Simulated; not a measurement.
**NaFe2O4: one candidate of a structure search**

The task: take a trial cell of NaFe2O4 to zero force and stress.

Method: DFT PBE, scalar-relativistic, plane waves, PAW.

### 1 The structure to begin with

The structure is hexagonal, space group P6/mmm (No. 191). The conventional cell has a = 4.174 Å, b = 4.174 Å, c = 5.435 Å, α = 90.00°, β = 90.00°, γ = 120.00°. Around Na (site symmetry 6/mmm) lie 6 Fe at 2.41 Å. Fe (site symmetry -6m2) has 2 O at 2.06 Å in its first shell of neighbours. O (site symmetry 3m) has 1 O at 1.32 Å and 1 Fe at 2.06 Å in its first shell of neighbours.

Coordinates:

```cif
data_structure
_symmetry_space_group_name_H-M 'P6/mmm'
_symmetry_Int_Tables_number 191
_cell_length_a 4.1740
_cell_length_b 4.1740
_cell_length_c 5.4346
_cell_angle_alpha 90.000
_cell_angle_beta 90.000
_cell_angle_gamma 120.000
_cell_volume 82.00
loop_
_atom_site_label
_atom_site_type_symbol
_atom_site_symmetry_multiplicity
_atom_site_Wyckoff_symbol
_atom_site_fract_x
_atom_site_fract_y
_atom_site_fract_z
_atom_site_occupancy
Na1 Na 1 a 0.00000 0.00000 0.00000 1
Fe1 Fe 2 c 0.33333 0.66667 0.00000 1
O1 O 4 h 0.33333 0.66667 0.62148 1
```

A structure generator made this guess: random cell by space group and Wyckoff sites (P6/mmm, No. 191). The dimensions are guesses.

### 2 Probe: one point on a coarse mesh

input.yaml

```yaml
crystal:
  lattice:
    - [4.17400232, 0.0, 0.0]
    - [-2.08700116, 3.61479204, 0.0]
    - [0.0, 0.0, 5.43462949]
  atoms:
    - { symbol: Na, position: [0.0, 0.0, 0.0] }
    - { symbol: Fe, position: [0.33333333, 0.66666667, 0.0], spin: 4.0 }
    - { symbol: Fe, position: [0.66666667, 0.33333333, 0.0], spin: 4.0 }
    - { symbol: O, position: [0.33333333, 0.66666667, 0.62148152] }
    - { symbol: O, position: [0.66666667, 0.33333333, 0.62148152] }
    - { symbol: O, position: [0.66666667, 0.33333333, 0.37851848] }
    - { symbol: O, position: [0.33333333, 0.66666667, 0.37851848] }
basis:
  ecutwfc: 420
kpoints:
  mp_grid: { grid: [6, 6, 4] }
hamiltonian:
  xc: pbe
scf:
  occupations: { method: gaussian, width: 0.1 }
  lower_state_search: "off"
output:
  forces: true
  stress: true
  eigenvalues: true
  populations: true
magnetization:
  spin_polarized: true
```

Started as:

```bash
$ dft run input.yaml --threads 1 --pin off --max-ram 2560MiB --backend cpu --events-out ev --progress --plain --runs-dir out
```

The log of the run, cut to the lines that bear on the results:

```text
Warning: RAYON_NUM_THREADS=1 ignored (pool sized by the plan → 1); use --threads N
[...]
Pseudopotentials: kind: paw
Pseudopotential: Na, paw, valence charge 9, recommended cutoff 420 eV (normal), Na.paw
Pseudopotential: Fe, paw, valence charge 16, recommended cutoff 420 eV (normal), Fe.paw
Pseudopotential: O, paw, valence charge 6, recommended cutoff 420 eV (normal), O.paw
Functional definition: PBE
[...]
Crystal: 7 atoms, lattice volume = 81.999 Å³
Basis set: ecut = 420 eV, 1585 PW (Γ), exchange–correlation on 60×60×80 points (8 copies of the dense FFT grid, shifted against one another)
Bands: 44, of which v1, the nominal top of the filled ones, is band 33 counted from 1 (32 counted from 0)
Symmetry: 24 space group operations
[...]
  atom   5  O      0.00000000     0.00000000    -0.10825099
  atom   6  O      0.00000000     0.00000000     0.10825099
  atom   7  O      0.00000000    -0.00000000     0.10825099
[...]
--- Stress (GPa, compression-positive) ---
       31.031200       0.000000       0.000000
        0.000000      31.031200       0.000000
        0.000000       0.000000     -25.491346
  P = ⅓ Tr σ = 12.1904 GPa (121.904 kbar)
--- Band table (eV; the first three rows and the last of 42) ---
[...]
--- Löwdin populations: 7 sites ---
  site symbol       q [e]    m [muB]
     0     Na      8.4346    -0.0142
     1     Fe     15.6352     2.5987
     2     Fe     15.6352     2.5987
     3      O      6.2238    -0.1482
     4      O      6.2238    -0.1482
     5      O      6.2238    -0.1482
     6      O      6.2238    -0.1482
  spilling = 0.006150 (of n_electrons = 65.000000)
```

Wall time 22 s (1 thread of Intel Xeon Platinum 8259CL at 2.50GHz (Skylake/Cascade Lake), shared host); peak memory 0.47 GiB.

Per atom:

```
atom  moment in the atom's sphere (μB)  Löwdin electrons
 Na1                              0.00              8.43
 Fe2                              2.41             15.64
 Fe3                              2.41             15.64
  O4                             -0.10              6.22
  O5                             -0.10              6.22
  O6                             -0.10              6.22
  O7                             -0.10              6.22
```

The Löwdin counts miss 0.40 of the 65 electrons, which the atomic orbitals do not span, so they are no charges.

Read-out: pressure 12.2 GPa, largest force 0.11 eV/Å, gap on this mesh none (metal). A cheap, loose relaxation comes first.

(Continued in part 2 of 3.)
